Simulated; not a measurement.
Crystal: MoI.

```xyz
2
Lattice="3.6233 0.0000 0.0000 0.0000 3.6233 0.0000 0.0000 0.0000 5.0421" Properties=species:S:1:pos:R:3 pbc="T T T"
Mo    1.8116    1.8116    2.5210
I     0.0000    0.0000    2.5210
```

The cell was built by a generator and needn't be a form met in nature.

| Item | Value |
| --- | --- |
| Program | unnamed code |
| Task | relaxation of cell and atoms |
| Functional | LDA |
| Potentials or basis | built-in PAW |
| Cutoff | 420 eV (not typed: the program's choice for these potentials) |
| k mesh | 5 × 5 × 4 |
| Occupations | fermi-dirac, width 0.05 eV |
| Spin | spin-orbit coupling, no magnetisation |

At the start: volume 33.10 Å³/atom.

Task: Where does the relaxation end?

Result: It ends after 12 steps and the volume is 22.47 Å³/atom (-32.1 %); space group P4/mmm (No. 123, to 0.05 Å).

The path:
```csv
step,energy change (eV),largest force (eV/Å),volume (Å³)
1,0.0000,0.0000,66.19
2,-0.2046,0.0000,69.62
3,-0.3188,0.0000,65.62
4,-0.4585,0.0000,61.18
5,-0.6214,0.0000,57.75
6,-0.8006,0.0000,54.27
7,-1.0149,0.0000,50.81
8,-1.2434,0.0000,47.75
9,-1.3409,0.0000,44.51
10,-1.3440,0.0000,45.20
11,-1.3449,0.0000,44.94
12,-1.3441,0.0000,44.94
```

Final structure:
```
Mo I
1.0
     3.78739    0.00000    0.00000
     0.00000    3.78739    0.00000
     0.00000    0.00000    3.13299
Mo I
1 1
Direct
  0.50000 0.50000 0.50000
  0.00000 0.00000 0.50000
```

Caveat: the volume moved by over 15 %; the plane-wave basis is chosen anew once the cell has moved, so the energies of steps on either side of that aren't comparable; the PAW data sets come from PBE, with cores solved anew for the run's functional, which leaves a small shift of forces and pressure.

Time and hardware: the LDA cell relaxation with spin-orbit coupling behind this (2 atoms in its input) took 54 s of wall time on 2 threads of Arm Neoverse V2, with a peak memory of 0.51 GiB. Launch command: `dft run input.yaml --threads 2 --pin off --max-ram 5632MiB --backend cpu --events-out ev --progress --plain --runs-dir out`. The host was shared, and the program was a development build.
